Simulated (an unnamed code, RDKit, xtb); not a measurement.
**C3H11ClSi2: ranking a sample of isomers**

A sample of isomers of C3H11ClSi2 is drawn. Aim: find which of them has the lowest free energy at 298.15 K, then its properties. The sample is small against all isomers, and the most stable one of this formula need not be in it.

Plan: many cheap relaxations first (GFN2-xTB), then density-functional screening, relaxation at B3LYP-D3(BJ)/def2-SVP, vibrations (at GFN2-xTB) and a final energy. The numbers are computed, not measured.

## Step 1: Drawing up candidates

Isomers were taken from a list of plausible structures; this is a sample, not all of them. That gives 14 candidates.

```csv
label,SMILES,spin
c068,C[SiH2][Si@H](C)CCl,singlet
c173,CC[SiH2][SiH2]CCl,singlet
c190,C[Si@H](C[SiH3])CCl,singlet
c254,CC(C)[Si@H]([SiH3])Cl,singlet
c380,C[SiH2]C[SiH2]CCl,singlet
c458,CC[Si@H]([SiH3])CCl,singlet
c459,C[SiH2]CC[SiH2]Cl,singlet
c496,CC[C@@H]([SiH3])[SiH2]Cl,singlet
c516,CC[SiH2][C@H]([SiH3])Cl,singlet
c601,C[C@@H]([SiH3])C[SiH2]Cl,singlet
c751,CC[SiH2]C[SiH2]Cl,singlet
c783,C[SiH2]C[C@H]([SiH3])Cl,singlet
c814,[SiH3]C[C@H]([SiH3])CCl,singlet
c826,C[Si@H]([SiH3])CCCl,singlet
```

Candidates are built by distance geometry, with a force field where one applies, in up to four conformers (letters a to d).

## Step 2: Cheap relaxation of all starts

All 55 starts are relaxed the same way. One of them, c190c (taken from a list of plausible isomers, embedded by distance geometry and MMFF94), in full:

Input file start.xyz:

```xyz
17
c190c
C      0.520528     2.036253    -1.299848
C     -1.627371    -0.126441    -0.657869
C      0.799044     0.486386     1.346687
Cl     0.539435    -1.071444     2.121704
Si     0.208828     0.422385    -0.418484
Si    -2.674011     1.092819     0.297864
H      0.030119     2.872715    -0.775826
H      0.156294     2.022088    -2.345279
H      1.601128     2.239281    -1.306031
H      0.963540    -0.560655    -1.152442
H     -1.850735    -0.196213    -1.693956
H     -1.696961    -1.134600    -0.218624
H     -4.097334     0.651511     0.180208
H     -2.579564     2.437022    -0.311992
H     -2.298596     1.148902     1.705197
H      0.312784     1.231263     1.933193
H      1.914296     0.704028     1.334007
```

Run with:

```bash
xtb start.xyz --gfn 2 --opt
```

Standard output (excerpt; [...] marks lines left out):

```text
* xtb version 6.7.1
[...]
          :  # basis functions                  53          :
[...]
          :  # electrons                        38          :
[...]
          :  Hamiltonian                  GFN2-xTB          :
[...]
          :  net charge                          0          :
          :  unpaired electrons                  0          :
[...]
   *** convergence criteria satisfied after 15 iterations ***
[...]
   *** GEOMETRY OPTIMIZATION CONVERGED AFTER 8 ITERATIONS ***
[...]
   *** convergence criteria satisfied after 3 iterations ***
[...]
         ::                     SUMMARY                     ::
         :::::::::::::::::::::::::::::::::::::::::::::::::::::
         :: total energy             -20.018736724978 Eh    ::
         :: gradient norm              0.000353526414 Eh/a0 ::
         :: HOMO-LUMO gap              5.434172512643 eV    ::
         ::.................................................::
         :: SCC energy               -20.224936413786 Eh    ::
         :: -> isotropic ES            0.034397900180 Eh    ::
         :: -> anisotropic ES          0.004484211908 Eh    ::
         :: -> anisotropic XC          0.008370957791 Eh    ::
         :: -> dispersion             -0.013470643069 Eh    ::
         :: repulsion energy           0.206199688808 Eh    ::
         :: add. restraining           0.000000000000 Eh    ::
         :: total charge              -0.000000000000 e     ::
         :::::::::::::::::::::::::::::::::::::::::::::::::::::
[...]
        19        2.0000           -0.3880214             -10.5586 (HOMO)
        20                         -0.1883193              -5.1244 (LUMO)
[...]
     #   Z          covCN         q      C6AA      α(0)
     1   6 C        3.650    -0.213    25.103     7.197
     2   6 C        3.598    -0.250    26.280     7.418
     3   6 C        3.609    -0.081    22.607     6.867
     4  17 Cl       0.974    -0.240   106.772    15.808
     5  14 Si       3.659     0.477    98.000    18.975
     6  14 Si       3.663     0.453    98.574    19.029
     7   1 H        0.925     0.038     2.470     2.458
     8   1 H        0.925     0.032     2.563     2.504
     9   1 H        0.925     0.035     2.516     2.480
    10   1 H        0.916    -0.069     4.596     3.353
    11   1 H        0.925     0.019     2.744     2.591
    12   1 H        0.925     0.031     2.579     2.511
    13   1 H        0.918    -0.102     5.633     3.712
    14   1 H        0.917    -0.108     5.857     3.785
[...]
     #   Z sym  total        # sym  WBO       # sym  WBO       # sym  WBO
 ---------------------------------------------------------------------------
     1   6 C    3.980 --     8 H    0.993     9 H    0.989     7 H    0.984
                             5 Si   0.904
     2   6 C    3.969 --    11 H    0.981    12 H    0.978     5 Si   0.925
                             6 Si   0.902
     3   6 C    3.879 --    17 H    0.994    16 H    0.991     4 Cl   0.957
                             5 Si   0.830
     4  17 Cl   0.984 --     3 C    0.957
     5  14 Si   3.613 --     2 C    0.925     1 C    0.904    10 H    0.881
                             3 C    0.830
     6  14 Si   3.633 --     2 C    0.902    15 H    0.898    14 H    0.897
                            13 H    0.895
     7   1 H    0.999 --     1 C    0.984
     8   1 H    0.998 --     1 C    0.993
[...]
molecular dipole:
                 x           y           z       tot (Debye)
 q only:       -0.169       0.703      -0.824
   full:        0.006       0.710      -0.677       2.494
molecular quadrupole (traceless):
[...]
          | TOTAL ENERGY              -20.018736724978 Eh   |
          | GRADIENT NORM               0.000353526414 Eh/α |
          | HOMO-LUMO GAP               5.434172512643 eV   |
           -------------------------------------------------
[...]
```

## Step 3: What the search left

55 of the 55 relaxations converged. 55 distinct structures remain, the lowest 22 here:

```csv
label,start,SMILES after,spin,energy (kcal/mol)
c496d,drawn,CC[C@@H]([SiH3])[SiH2]Cl,singlet,0.0
c601d,drawn,C[C@@H]([SiH3])C[SiH2]Cl,singlet,0.2
c496c,drawn,CC[C@@H]([SiH3])[SiH2]Cl,singlet,0.3
c496a,drawn,CC[C@@H]([SiH3])[SiH2]Cl,singlet,0.7
c601c,drawn,C[C@@H]([SiH3])C[SiH2]Cl,singlet,0.7
c601a,drawn,C[C@@H]([SiH3])C[SiH2]Cl,singlet,0.8
c601b,drawn,C[C@@H]([SiH3])C[SiH2]Cl,singlet,0.9
c496b,drawn,CC[C@@H]([SiH3])[SiH2]Cl,singlet,1.0
c751c,drawn,CC[SiH2]C[SiH2]Cl,singlet,4.4
c751b,drawn,CC[SiH2]C[SiH2]Cl,singlet,4.8
c254b,drawn,CC(C)[Si@H]([SiH3])Cl,singlet,5.0
c751d,drawn,CC[SiH2]C[SiH2]Cl,singlet,5.5
c254c,drawn,CC(C)[Si@H]([SiH3])Cl,singlet,5.5
c459d,drawn,C[SiH2]CC[SiH2]Cl,singlet,5.5
c751a,drawn,CC[SiH2]C[SiH2]Cl,singlet,5.7
c254a,drawn,CC(C)[Si@H]([SiH3])Cl,singlet,5.7
c459b,drawn,C[SiH2]CC[SiH2]Cl,singlet,5.9
c459c,drawn,C[SiH2]CC[SiH2]Cl,singlet,5.9
c459a,drawn,C[SiH2]CC[SiH2]Cl,singlet,6.0
c814c,drawn,[SiH3]C[C@H]([SiH3])CCl,singlet,30.4
c814b,drawn,[SiH3]C[C@H]([SiH3])CCl,singlet,30.9
c814d,drawn,[SiH3]C[C@H]([SiH3])CCl,singlet,31.0
```

## Step 4: Screening with a density functional

A choice of the minima (the low ones first, few conformers of a pattern, up to a cap) and the lowest that fell apart get a single point at r2SCAN-D4/def2-SVP on the tight-binding geometry, and one at HF/STO-3G for comparison. The lowest singlets are also tried as triplets at the same geometry (label ending in t). Within 30 kcal/mol but not screened, among others: c496a, c601a, c601b, c496b, c751d, c751a, c254a, c459c, c459a. The first, c496d:

Input file input.yaml:

```yaml
crystal:
  periodic: [false, false, false]
  atoms:
    - {symbol: C, position_ang: [-0.039780, 1.542551, -1.022165]}
    - {symbol: C, position_ang: [-0.285542, 0.934688, 0.353611]}
    - {symbol: C, position_ang: [-0.954915, -0.444054, 0.298532]}
    - {symbol: Cl, position_ang: [-3.787351, 1.026360, 0.388339]}
    - {symbol: Si, position_ang: [-0.963049, -1.234493, 2.039866]}
    - {symbol: Si, position_ang: [-2.688501, -0.419872, -0.491173]}
    - {symbol: H, position_ang: [-0.980365, 1.762621, -1.521856]}
    - {symbol: H, position_ang: [0.522114, 2.470003, -0.931233]}
    - {symbol: H, position_ang: [0.529682, 0.856333, -1.646469]}
    - {symbol: H, position_ang: [-0.905191, 1.616745, 0.940460]}
    - {symbol: H, position_ang: [0.674915, 0.845391, 0.870198]}
    - {symbol: H, position_ang: [-0.333731, -1.086839, -0.335240]}
    - {symbol: H, position_ang: [-1.749872, -0.418056, 2.963399]}
    - {symbol: H, position_ang: [0.419470, -1.310541, 2.521377]}
    - {symbol: H, position_ang: [-1.523099, -2.584418, 1.953068]}
    - {symbol: H, position_ang: [-2.661440, -0.138094, -1.927219]}
    - {symbol: H, position_ang: [-3.368156, -1.695310, -0.271389]}
basis:
  gaussian:
    orbitals: def2-SVP
hamiltonian:
  xc: {name: r2SCAN}
  dispersion: d4
scf:
  lower_state_search: "off"
```

Run with:

```bash
dft run input.yaml --threads 2 --pin off --max-ram 5220MiB --events-out events.jsonl --progress --plain --runs-dir runs
```

Standard output (excerpt; [...] marks lines left out):

```text
Warning: RAYON_NUM_THREADS=2 ignored (pool sized by the plan → 2); use --threads N
Functional definition: r2SCAN
  name "r2SCAN"
[...]
1699 factors; their error is unknown
[...]
mean field -31554.22648732 eV, -1159.5964351860 hartree, gradient 4.9e-6 eV, S^2 0.000000; 0 other end points of the search recorded, 0 dependent functions left out
reference -31554.22649926 eV, -1159.5964356247 hartree; 37, 37 occupied and 114, 114 virtual orbitals, 1699 factors
Total energy: -31554.35407356 eV, -1159.6011238938 hartree
Checks for a lower state left out: stability, starts, cluster_reference, orbital_swaps, neighbouring_geometries, increment
```

Wall time 4.2 s (2 threads of Intel Xeon at 2.70GHz, shared host).

Relative energies in kcal/mol, each column from its lowest structure that stays in one piece:

```csv
label,SMILES,spin,GFN2-xTB,HF/STO-3G,r2SCAN-D4/def2-SVP
c751c,CC[SiH2]C[SiH2]Cl,singlet,4.4,0.7,0.0
c751b,CC[SiH2]C[SiH2]Cl,singlet,4.8,0.0,0.9
c459d,C[SiH2]CC[SiH2]Cl,singlet,5.5,0.7,3.7
c459b,C[SiH2]CC[SiH2]Cl,singlet,5.9,2.2,5.3
c254b,CC(C)[Si@H]([SiH3])Cl,singlet,5.0,6.2,10.0
c254c,CC(C)[Si@H]([SiH3])Cl,singlet,5.5,6.1,10.0
c496c,CC[C@@H]([SiH3])[SiH2]Cl,singlet,0.3,13.0,10.7
c496d,CC[C@@H]([SiH3])[SiH2]Cl,singlet,0.0,12.9,10.7
c601d,C[C@@H]([SiH3])C[SiH2]Cl,singlet,0.2,12.9,13.5
c601c,C[C@@H]([SiH3])C[SiH2]Cl,singlet,0.7,14.4,15.2
c459dt,C[SiH2]CC[SiH2]Cl,triplet,–,–,162.9
c751ct,CC[SiH2]C[SiH2]Cl,triplet,–,–,166.3
```

Measured from c751c, GFN2-xTB misplaces c601c by 19 kcal/mol against r2SCAN-D4/def2-SVP, so minima dropped on its energies alone could hide the lowest isomer.

## Step 5: Third filter: density-functional geometries

5 candidates are relaxed at B3LYP-D3(BJ)/def2-SVP (chosen among the lowest in one piece, one conformer a pattern). The first, c751c:

Input file input.yaml:

```yaml
crystal:
  periodic: [false, false, false]
  atoms:
    - {symbol: C, position_ang: [2.220205, 1.666960, 1.165081]}
    - {symbol: C, position_ang: [1.342504, 1.040575, 0.085821]}
    - {symbol: C, position_ang: [-1.225327, 1.060865, 1.914947]}
    - {symbol: Cl, position_ang: [0.643548, -1.403382, 2.766945]}
    - {symbol: Si, position_ang: [-0.489469, 1.533006, 0.217054]}
    - {symbol: Si, position_ang: [-1.236724, -0.780270, 2.366701]}
    - {symbol: H, position_ang: [1.910794, 1.333314, 2.152858]}
    - {symbol: H, position_ang: [2.156314, 2.752811, 1.133670]}
    - {symbol: H, position_ang: [3.262396, 1.383422, 1.028131]}
    - {symbol: H, position_ang: [1.440959, -0.044779, 0.140130]}
    - {symbol: H, position_ang: [1.722435, 1.334283, -0.894433]}
    - {symbol: H, position_ang: [-0.620429, 2.989733, 0.054270]}
    - {symbol: H, position_ang: [-1.255622, 0.856831, -0.839210]}
    - {symbol: H, position_ang: [-2.253760, 1.419598, 1.939718]}
    - {symbol: H, position_ang: [-0.697512, 1.616166, 2.691548]}
    - {symbol: H, position_ang: [-2.018976, -1.013676, 3.582499]}
    - {symbol: H, position_ang: [-1.748976, -1.598684, 1.269665]}
basis:
  gaussian:
    orbitals: def2-SVP
hamiltonian:
  xc: {name: B3LYP}
  dispersion: d3bj
scf:
  lower_state_search: "off"
relax:
  f_tol: 0.006
```

Run with:

```bash
dft run input.yaml --threads 2 --pin off --max-ram 5220MiB --events-out events.jsonl --progress --plain --runs-dir runs
```

Standard output (excerpt; [...] marks lines left out):

```text
Warning: RAYON_NUM_THREADS=2 ignored (pool sized by the plan → 2); use --threads N
[...]
Functional definition: B3LYP
  name "B3LYP"
[...]
1616 factors; integrals over basis functions are off by at most 6.3e-4 eV
[...]
mean field -31560.54835122 eV, -1159.8287593991 hartree, gradient 6.0e-6 eV, S^2 0.000000; 0 other end points of the search recorded, 0 dependent functions left out
[...]
reference -31560.54865908 eV, -1159.8287707129 hartree; 37, 37 occupied and 114, 114 virtual orbitals, 1616 factors
relax step   1: F+E_penalty+E_count = -31561.40398766 eV  Δ(F+E_penalty+E_count) = +0.000e0 eV  max|allowed force component| = 1.364e0 eV/Å  Δτ_max = 0.0000 Å  (15 SCF iters, accepted)
[...]
relax step   4: F+E_penalty+E_count = -31561.52172668 eV  Δ(F+E_penalty+E_count) = -9.592e-4 eV  max|allowed force component| = 1.970e-2 eV/Å  Δτ_max = 0.0094 Å  (13 SCF iters, accepted)
[...]
Atom 8 at     3.295402     1.447137     1.054885 Å, force     0.000005     0.000108    -0.000164 eV/Å
Atom 9 at     1.459594    -0.038193     0.100442 Å, force    -0.000202     0.000213     0.000026 eV/Å
Atom 10 at     1.717197     1.392730    -0.901526 Å, force    -0.000208    -0.000031    -0.000014 eV/Å
Atom 11 at    -0.657691     2.960888    -0.019458 Å, force     0.000008    -0.000139    -0.000126 eV/Å
Atom 12 at    -1.235881     0.762401    -0.853064 Å, force     0.000031     0.000122     0.000079 eV/Å
Atom 13 at    -2.261831     1.416754     1.902851 Å, force     0.000095    -0.000401    -0.000125 eV/Å
Atom 14 at    -0.684926     1.620452     2.680866 Å, force     0.000370    -0.000353    -0.000505 eV/Å
Atom 15 at    -1.955037    -0.949324     3.677682 Å, force     0.000939     0.000074    -0.000615 eV/Å
Atom 16 at    -1.924323    -1.569438     1.328352 Å, force     0.000969     0.001066     0.001348 eV/Å
Dipole moment:    -0.167404     0.195130     0.020521 e Å
Checks for a lower state left out: stability, starts, cluster_reference, orbital_swaps, neighbouring_geometries, increment
```

Run time: 68 s. Hardware: 2 threads of Intel Xeon at 2.70GHz, shared host.

Energy change by step (eV): 0.0000, -0.1071, -0.1168, -0.1177, -0.1179, -0.1180, -0.1182, -0.1184, -0.1187, -0.1189, -0.1190, -0.1191, -0.1191, -0.1191.

After the run. Bond lengths: C1–C2 1.534 Å, C2–Si5 1.888 Å, C3–Si5 1.898 Å, C3–Si6 1.868 Å, Cl4–Si6 2.094 Å, C1–H7 1.101 Å, C1–H8 1.103 Å, C1–H9 1.102 Å, C2–H10 1.103 Å, C2–H11 1.105 Å, Si5–H12 1.496 Å, Si5–H13 1.495 Å, C3–H14 1.106 Å, C3–H15 1.104 Å, Si6–H16 1.488 Å, Si6–H17 1.488 Å. Some angles: C1–C2–Si5 114.3°, C2–Si5–C3 112.4°, Si5–C3–Si6 117.5°, C3–Si6–Cl4 109.9°, C1–C2–H10 110.0°, C1–C2–H11 110.6°, Si5–C2–H10 108.2°, Si5–C2–H11 107.1°, C2–C1–H7 111.1°, C2–C1–H8 111.8°.

## Step 6: The relaxed candidates

```csv
label,spin,r2SCAN-D4/def2-SVP (kcal/mol),"B3LYP-D3(BJ)/def2-SVP, relaxed (kcal/mol)",time
c751c,singlet,0.0,0.0,68 s
c459d,singlet,3.7,3.9,45 s
c254b,singlet,10.0,9.1,47 s
c496c,singlet,10.7,10.3,72 s
c601d,singlet,13.5,12.7,66 s
```

c751c: Bond lengths: C1–C2 1.534 Å, C2–Si5 1.888 Å, C3–Si5 1.898 Å, C3–Si6 1.868 Å, Cl4–Si6 2.094 Å, C1–H7 1.101 Å, C1–H8 1.103 Å, C1–H9 1.102 Å, C2–H10 1.103 Å, C2–H11 1.105 Å, Si5–H12 1.496 Å, Si5–H13 1.495 Å, C3–H14 1.106 Å, C3–H15 1.104 Å, Si6–H16 1.488 Å, Si6–H17 1.488 Å. Some angles: C1–C2–Si5 114.3°, C2–Si5–C3 112.4°, Si5–C3–Si6 117.5°, C3–Si6–Cl4 109.9°, C1–C2–H10 110.0°, C1–C2–H11 110.6°, Si5–C2–H10 108.2°, Si5–C2–H11 107.1°, C2–C1–H7 111.1°, C2–C1–H8 111.8°.

c459d: Bond lengths: C2–C3 1.541 Å, C1–Si5 1.886 Å, C2–Si5 1.895 Å, C3–Si6 1.879 Å, Cl4–Si6 2.090 Å, C1–H7 1.102 Å, C1–H8 1.102 Å, C1–H9 1.102 Å, Si5–H10 1.497 Å, Si5–H11 1.495 Å, C2–H12 1.104 Å, C2–H13 1.105 Å, C3–H14 1.104 Å, C3–H15 1.106 Å, Si6–H16 1.489 Å, Si6–H17 1.489 Å. Some angles: C2–C3–Si6 113.8°, C3–C2–Si5 114.1°, C1–Si5–C2 110.9°, C3–Si6–Cl4 108.4°, C2–C3–H14 111.0°, C2–C3–H15 110.9°, Si6–C3–H14 107.4°, Si6–C3–H15 107.5°, C3–C2–H12 109.8°, C3–C2–H13 110.3°.

c254b: Bond lengths: C1–C2 1.534 Å, C2–C3 1.536 Å, C2–Si5 1.895 Å, Cl4–Si5 2.102 Å, Si5–Si6 2.349 Å, C1–H7 1.103 Å, C1–H8 1.101 Å, C1–H9 1.103 Å, C2–H10 1.106 Å, C3–H11 1.102 Å, C3–H12 1.103 Å, C3–H13 1.103 Å, Si5–H14 1.492 Å, Si6–H15 1.492 Å, Si6–H16 1.495 Å, Si6–H17 1.492 Å. Some angles: C1–C2–C3 112.2°, C1–C2–Si5 112.0°, C3–C2–Si5 110.2°, C2–Si5–Cl4 108.9°, C2–Si5–Si6 113.0°, Cl4–Si5–Si6 106.1°, C1–C2–H10 108.5°, C3–C2–H10 108.6°, Si5–C2–H10 104.9°, C2–C1–H7 110.9°.

c496c: Bond lengths: C1–C2 1.529 Å, C2–C3 1.551 Å, C3–Si5 1.901 Å, C3–Si6 1.882 Å, Cl4–Si6 2.091 Å, C1–H7 1.102 Å, C1–H8 1.102 Å, C1–H9 1.101 Å, C2–H10 1.104 Å, C2–H11 1.103 Å, C3–H12 1.107 Å, Si5–H13 1.491 Å, Si5–H14 1.493 Å, Si5–H15 1.493 Å, Si6–H16 1.487 Å, Si6–H17 1.487 Å. Some angles: C1–C2–C3 114.9°, C2–C3–Si5 113.5°, C2–C3–Si6 114.4°, Si5–C3–Si6 111.5°, C3–Si6–Cl4 109.3°, C1–C2–H10 109.4°, C1–C2–H11 108.8°, C3–C2–H10 108.9°, C3–C2–H11 108.4°, C2–C1–H7 112.1°.

## Step 7: Vibrations and thermal terms

The lowest few in one piece go on as finalists (c601d drops out). In this search the thermal terms come from GFN2-xTB at its own nearest minimum. The first, c751c:

Input file start.xyz:

```xyz
17
c751c
C      2.226786     1.672239     1.202735
C      1.364001     1.060599     0.091138
C     -1.215417     1.058209     1.892919
Cl     0.686991    -1.474734     2.606108
Si    -0.470365     1.493531     0.202636
Si    -1.262630    -0.745899     2.376080
H      1.945845     1.269773     2.188452
H      2.124646     2.769648     1.244297
H      3.295402     1.447137     1.054885
H      1.459594    -0.038193     0.100442
H      1.717197     1.392730    -0.901526
H     -0.657691     2.960888    -0.019458
H     -1.235881     0.762401    -0.853064
H     -2.261831     1.416754     1.902851
H     -0.684926     1.620452     2.680866
H     -1.955037    -0.949324     3.677682
H     -1.924323    -1.569438     1.328352
```

Run with:

```bash
xtb start.xyz --gfn 2 --ohess tight
```

Standard output (excerpt; [...] marks lines left out):

```text
* xtb version 6.7.1
[...]
          :  # basis functions                  53          :
[...]
          :  # electrons                        38          :
[...]
          :  Hamiltonian                  GFN2-xTB          :
[...]
          :  net charge                          0          :
          :  unpaired electrons                  0          :
[...]
   *** convergence criteria satisfied after 15 iterations ***
[...]
   *** GEOMETRY OPTIMIZATION CONVERGED AFTER 15 ITERATIONS ***
[...]
   *** convergence criteria satisfied after 3 iterations ***
[...]
         ::                     SUMMARY                     ::
         :::::::::::::::::::::::::::::::::::::::::::::::::::::
         :: total energy             -20.076583727618 Eh    ::
         :: gradient norm              0.000083862939 Eh/a0 ::
         :: HOMO-LUMO gap              5.504726548201 eV    ::
         ::.................................................::
         :: SCC energy               -20.286776908080 Eh    ::
         :: -> isotropic ES            0.034670101785 Eh    ::
         :: -> anisotropic ES          0.004946834588 Eh    ::
         :: -> anisotropic XC          0.007930352894 Eh    ::
         :: -> dispersion             -0.013710840918 Eh    ::
         :: repulsion energy           0.210193180462 Eh    ::
         :: add. restraining           0.000000000000 Eh    ::
         :: total charge               0.000000000000 e     ::
         :::::::::::::::::::::::::::::::::::::::::::::::::::::
[...]
        19        2.0000           -0.3916949             -10.6586 (HOMO)
        20                         -0.1893999              -5.1538 (LUMO)
[...]
molecular dipole:
                 x           y           z       tot (Debye)
 q only:       -0.781       0.394      -0.292
   full:       -0.556       0.363      -0.093       1.705
molecular quadrupole (traceless):
[...]
          | TOTAL ENERGY              -20.076583727643 Eh   |
          | TOTAL ENTHALPY            -19.939128724568 Eh   |
          | TOTAL FREE ENERGY         -19.986374096240 Eh   |
          | GRADIENT NORM               0.000083986939 Eh/α |
[...]
```

## Step 8: Zero-point energy and free-energy terms

As xtb prints them, at 298.15 K, with its own treatment of low modes:

```csv
label,SMILES,spin,lowest mode (cm⁻¹),zero-point (kcal/mol),G − E (kcal/mol)
c751c,CC[SiH2]C[SiH2]Cl,singlet,28,79.2,56.6
c459d,C[SiH2]CC[SiH2]Cl,singlet,29,78.9,56.0
c254b,CC(C)[Si@H]([SiH3])Cl,singlet,8i,79.5,56.4
c496c,CC[C@@H]([SiH3])[SiH2]Cl,singlet,45,78.4,56.2
```

c254b keeps an imaginary mode, a small one that points to a nearly free motion; the harmonic terms are rough for it.

(Part 1 of 2 ends here.)
